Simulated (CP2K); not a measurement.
# C2H5AlO (SMILES [CH3][Al]1[CH2][O]1) at PBE/DZVP-MOLOPT-SR-GTH (core potential)

What is the energy change on altering one bond length of C2H5AlO at PBE/DZVP-MOLOPT-SR-GTH (core potential)? 

Program for the calculation: CP2K 2026.2.

**1. The system as given**

The species is C2H5AlO (9 atoms), meant as a singlet with charge 0. As SMILES, `[CH3][Al]1[CH2][O]1`. The shape is that of a PBE0-D4/def2-TZVP optimisation.

Bond lengths: C1–Al2 1.934 Å, Al2–C3 1.883 Å, Al2–O4 1.707 Å, C3–O4 1.488 Å, C1–H5 1.093 Å, C1–H6 1.091 Å, C1–H7 1.094 Å, C3–H8 1.091 Å, C3–H9 1.091 Å. Some angles: C1–Al2–C3 171.7°, C1–Al2–O4 139.6°, C3–Al2–O4 48.7°, Al2–C3–O4 59.5°, Al2–O4–C3 71.8°, Al2–C1–H5 110.3°, Al2–C1–H6 112.2°, Al2–C1–H7 110.1°, Al2–C3–H8 123.8°, Al2–C3–H9 123.8°.

**2. A single-point energy at PBE/DZVP-MOLOPT-SR-GTH (core potential)**

Input file gas.inp:

```
&GLOBAL
 PROJECT gas
 RUN_TYPE ENERGY
 PRINT_LEVEL MEDIUM
&END

&FORCE_EVAL
 METHOD QUICKSTEP
 &DFT
  BASIS_SET_FILE_NAME BASIS_MOLOPT
  POTENTIAL_FILE_NAME GTH_POTENTIALS
  CHARGE 0
  MULTIPLICITY 1
  &QS
   METHOD GPW
   EPS_DEFAULT 1.0E-10
  &END
  &MGRID
   CUTOFF 400
   REL_CUTOFF 50
   NGRIDS 4
  &END
  &POISSON
   PERIODIC NONE
   POISSON_SOLVER MULTIPOLE
  &END
  &SCF
   SCF_GUESS ATOMIC
   EPS_SCF 1.0E-06
   MAX_SCF 100
   ADDED_MOS 5
   &DIAGONALIZATION
    ALGORITHM STANDARD
   &END
   &MIXING
    METHOD PULAY_MIXING
    ALPHA 0.3
    NBUFFER 8
   &END
  &END
  &XC
   &XC_FUNCTIONAL PBE
   &END
  &END
  &PRINT
   &MOMENTS
    PERIODIC F
    REFERENCE COM
    MAX_MOMENT 1
   &END
   &MO ON
    ENERGIES T
    OCCUPATION_NUMBERS T
    NDIGITS 6
    &EACH
     QS_SCF 0
    &END
    ADD_LAST NUMERIC
   &END
   &HIRSHFELD OFF
   &END
  &END
 &END
 &SUBSYS
  &CELL
   ABC [angstrom] 10.2 11.2 10.8
   PERIODIC NONE
  &END
  &COORD
   C      4.398100     6.797450     4.310700
   Al     5.120300     5.400550     5.436400
   C      5.747700     4.197050     6.741500
   O      5.858300     3.867750     5.294300
   H      5.108700     7.052250     3.520100
   H      4.168800     7.703250     4.874700
   H      3.477800     6.454050     3.830100
   H      5.107500     3.496750     7.279900
   H      6.722200     4.279850     7.225000
  &END
  &KIND C
   BASIS_SET DZVP-MOLOPT-SR-GTH-q4
   POTENTIAL GTH-PBE-q4
  &END
  &KIND Al
   BASIS_SET DZVP-MOLOPT-SR-GTH-q3
   POTENTIAL GTH-PBE-q3
  &END
  &KIND O
   BASIS_SET DZVP-MOLOPT-SR-GTH-q6
   POTENTIAL GTH-PBE-q6
  &END
  &KIND H
   BASIS_SET DZVP-MOLOPT-SR-GTH-q1
   POTENTIAL GTH-PBE-q1
  &END
 &END
&END
```

The run is started by

```sh
$ OMP_NUM_THREADS=1 cp2k.psmp -i gas.inp -o gas.out
```

The log of the run:

```text
CP2K| version string:                                       CP2K version 2026.2
 CP2K| Input file name                                                   gas.inp

 GLOBAL| Basis set file name                                        BASIS_MOLOPT
 GLOBAL| Potential file name                                      GTH_POTENTIALS
 GLOBAL| Coordinate file name                                      __STD_INPUT__
 GLOBAL| Method name                                                        CP2K
 GLOBAL| Project name                                                        gas
 GLOBAL| Run type                                                         ENERGY
 GLOBAL| FFT library                                                       FFTW3
 GLOBAL| Diagonalization library                                       ScaLAPACK
 GLOBAL| Global print level                                               MEDIUM
 GLOBAL| Total number of message passing processes                             1
 GLOBAL| Number of threads for this process                                    1
 GLOBAL| CPU model name           Intel(R) Xeon(R) Platinum 8259CL CPU @ 2.50GHz

 CELL| Volume [angstrom^3]:                                          1233.792000
 CELL| Vector a [angstrom]:      10.200     0.000     0.000   |a| =    10.200000
 CELL| Vector b [angstrom]:       0.000    11.200     0.000   |b| =    11.200000
 CELL| Vector c [angstrom]:       0.000     0.000    10.800   |c| =    10.800000
 CELL| Angle (b,c), alpha [degree]:                                    90.000000
 CELL| Angle (a,c), beta  [degree]:                                    90.000000
 CELL| Angle (a,b), gamma [degree]:                                    90.000000
 CELL| Numerically orthorhombic:                                             YES
 CELL| Periodicity                                                          NONE

 GENERATE|  Preliminary Number of Bonds generated:                             0
 GENERATE|  Achieved consistency in connectivity generation.

 PW_GRID| Information for grid number                                          1
 PW_GRID| Cutoff [a.u.]                                                     25.4
 PW_GRID| spherical cutoff:                                                   NO
 PW_GRID|   Bounds   1              0      49                Points:          50
 PW_GRID|   Bounds   2              0      49                Points:          50
 PW_GRID|   Bounds   3              0      49                Points:          50
 PW_GRID| Volume element (a.u.^3)  0.6661E-01     Volume (a.u.^3)      8326.0412
 PW_GRID| Grid span                                                    HALFSPACE

 DFT| Spin restricted Kohn-Sham (RKS) calculation                            RKS
 DFT| Multiplicity                                                             1
 DFT| Number of spin states                                                    1
 DFT| Charge                                                                   0
 DFT| Self-interaction correction (SIC)                                       NO
 DFT| Cutoffs: density                                              1.000000E-10
 DFT|          gradient                                             1.000000E-10
 DFT|          tau                                                  1.000000E-10
 DFT|          cutoff_smoothing_range                               0.000000E+00
 DFT| XC density smoothing                                                  NONE
 DFT| XC derivatives                                                          PW

 FUNCTIONAL| PBE:

 QS| Method:                                                                 GPW
 QS| Density plane wave grid type                        NON-SPHERICAL FULLSPACE
 QS| Number of grid levels:                                                    4
 QS| Density cutoff [a.u.]:                                                200.0
 QS| Multi grid cutoff [a.u.]: 1) grid level                               200.0
 QS|                           2) grid level                                66.7
 QS|                           3) grid level                                22.2
 QS|                           4) grid level                                 7.4
 QS| Grid level progression factor:                                          3.0
 QS| Relative density cutoff [a.u.]:                                        25.0
 QS| Interaction thresholds: eps_pgf_orb:                                1.0E-05
 QS|                         eps_filter_matrix:                          0.0E+00
 QS|                         eps_core_charge:                            1.0E-12
 QS|                         eps_rho_gspace:                             1.0E-10
 QS|                         eps_rho_rspace:                             1.0E-10
 QS|                         eps_gvg_rspace:                             1.0E-05
 QS|                         eps_ppl:                                    1.0E-02
 QS|                         eps_ppnl:                                   1.0E-07

 ATOMIC KIND INFORMATION

  1. Atomic kind: C                                     Number of atoms:       2

     Orbital Basis Set                                     DZVP-MOLOPT-SR-GTH-q4

       Number of orbital shell sets:                                           1
       Number of orbital shells:                                               5
       Number of primitive Cartesian functions:                                5
[... 148 lines left out ...]
  Step     Update method      Time    Convergence         Total energy    Change
[... 1 line left out ...]
  Decoupling Energy:                                               0.0000653322
[... 1 line left out ...]
  Decoupling Energy:                                               0.0000626722
[... 1 line left out ...]
  Decoupling Energy:                                               0.0001367971
[... 1 line left out ...]
  Decoupling Energy:                                               0.0001617315
[... 1 line left out ...]
  Decoupling Energy:                                               0.0001980184
[... 1 line left out ...]
  Decoupling Energy:                                               0.0002246169
[... 1 line left out ...]
  Decoupling Energy:                                               0.0002453692
[... 1 line left out ...]
  Decoupling Energy:                                               0.0002580508
[... 1 line left out ...]
  Decoupling Energy:                                               0.0002719527
[... 1 line left out ...]
  Decoupling Energy:                                               0.0002776020
[... 1 line left out ...]
  Decoupling Energy:                                               0.0002802558
[... 1 line left out ...]
  Decoupling Energy:                                               0.0002805018
[... 1 line left out ...]
  Decoupling Energy:                                               0.0002806351
[... 1 line left out ...]
  Decoupling Energy:                                               0.0002806711
[... 1 line left out ...]
  Decoupling Energy:                                               0.0002806666
[... 2 lines left out ...]
  *** SCF run converged in    15 steps ***

  Electronic density on regular grids:        -22.0000000006       -0.0000000006
  Core density on regular grids:               21.9999999981       -0.0000000019
  Total charge density on r-space grids:       -0.0000000025
  Total charge density g-space grids:          -0.0000000025

  Overlap energy of the core charge distribution:               0.00000148641127
  Self energy of the core charge distribution:                -80.89048856235382
  Core Hamiltonian energy:                                     23.90182338156379
  Hartree energy:                                              34.17928896914587
  Exchange-correlation energy:                                 -9.56762568881645

  Total energy:                                               -32.37700041404935

 MO| EIGENVALUES AND OCCUPATION NUMBERS
 MO|
 MO|  Index      Eigenvalue [a.u.]        Eigenvalue [eV]             Occupation
 MO|      1              -0.869952             -23.672593               2.000000
 MO|      2              -0.637449             -17.345871               2.000000
 MO|      3              -0.547787             -14.906049               2.000000
[... 12 lines of this table left out ...]
 MO|     16               0.127516               3.469900               0.000000
 MO| Sum:                                                              22.000000
 MO| E(Fermi):           -0.179594 a.u.         -4.886998 eV
 MO| Band gap:            0.139429 a.u.          3.794047 eV

 !-----------------------------------------------------------------------------!
                     Mulliken Population Analysis

 #  Atom  Element  Kind  Atomic population                           Net charge
       1     C        1          4.410412                             -0.410412
       2     Al       2          2.406230                              0.593770
       3     C        1          4.165723                             -0.165723
[... 5 lines of this table left out ...]
       9     H        4          0.938789                              0.061211
 # Total charge                             22.000000                 -0.000000

 !-----------------------------------------------------------------------------!

 ELECTRIC/MAGNETIC MOMENTS
  Reference Point [Bohr]              9.92894509      9.67564781     10.25823526
  Charges
    Electronic=    -22.00000000    Core=    22.00000000    Total=     0.00000000
  Dipoles are based on the traditional operator.
  Dipole moment [Debye]
    X= -0.1372769E+01 Y=  0.2807170E+01 Z= -0.3082920E+00  Total=      3.1400228

 ENERGY| Total FORCE_EVAL ( QS ) energy [hartree]            -32.377000414049348

 MEMORY| Estimated peak process memory [MiB]                                1584

 -------------------------------------------------------------------------------
 ----                             MULTIGRID INFO                            ----
 -------------------------------------------------------------------------------
 count for grid        1:          13926          cutoff [a.u.]          200.00
 count for grid        2:           8911          cutoff [a.u.]           66.67
 count for grid        3:           5933          cutoff [a.u.]           22.22
 count for grid        4:           1344          cutoff [a.u.]            7.41
 total gridlevel count  :          30114

 -------------------------------------------------------------------------------
 -                                                                             -
 -                                T I M I N G                                  -
 -                                                                             -
 -------------------------------------------------------------------------------
 SUBROUTINE                       CALLS  ASD         SELF TIME        TOTAL TIME
                                MAXIMUM       AVERAGE  MAXIMUM  AVERAGE  MAXIMUM
 CP2K                                 1  1.0    0.240    0.240   45.939   45.939
 qs_energies                          1  2.0    0.006    0.006   44.752   44.752
 scf_env_do_scf                       1  3.0    0.001    0.001   43.610   43.610
 scf_env_do_scf_inner_loop           15  4.0    0.006    0.006   43.609   43.609
 qs_ks_update_qs_env                 15  5.0    0.000    0.000   32.847   32.847
 rebuild_ks_matrix                   15  6.0    0.000    0.000   32.845   32.845
 qs_ks_build_kohn_sham_matrix        15  7.0    0.005    0.005   32.845   32.845
 fft_wrap_pw1pw2                    275 10.1    0.005    0.005   27.086   27.086
 fft_wrap_pw1pw2_200                182 11.4    3.348    3.348   26.404   26.404
 qs_vxc_create                       15  8.0    0.003    0.003   25.147   25.147
 xc_vxc_pw_create                    15  9.0    0.333    0.333   25.144   25.144
 xc_pw_derive                        90 11.0    0.001    0.001   14.740   14.740
 xc_rho_set_and_dset_create          15 10.0    0.229    0.229   14.336   14.336
 fft3d_s                            276 12.0   13.352   13.352   13.379   13.379
 xc_pw_divergence                    15 10.0    0.001    0.001   10.333   10.333
 -------------------------------------------------------------------------------

 -------------------------------------------------------------------------------
```

Run time: 47 s. Hardware: 1 thread of Intel Xeon Platinum 8259CL at 2.50GHz (Skylake/Cascade Lake), shared host; peak memory 1.6 GiB.

(Part 1 of 2 ends here.)
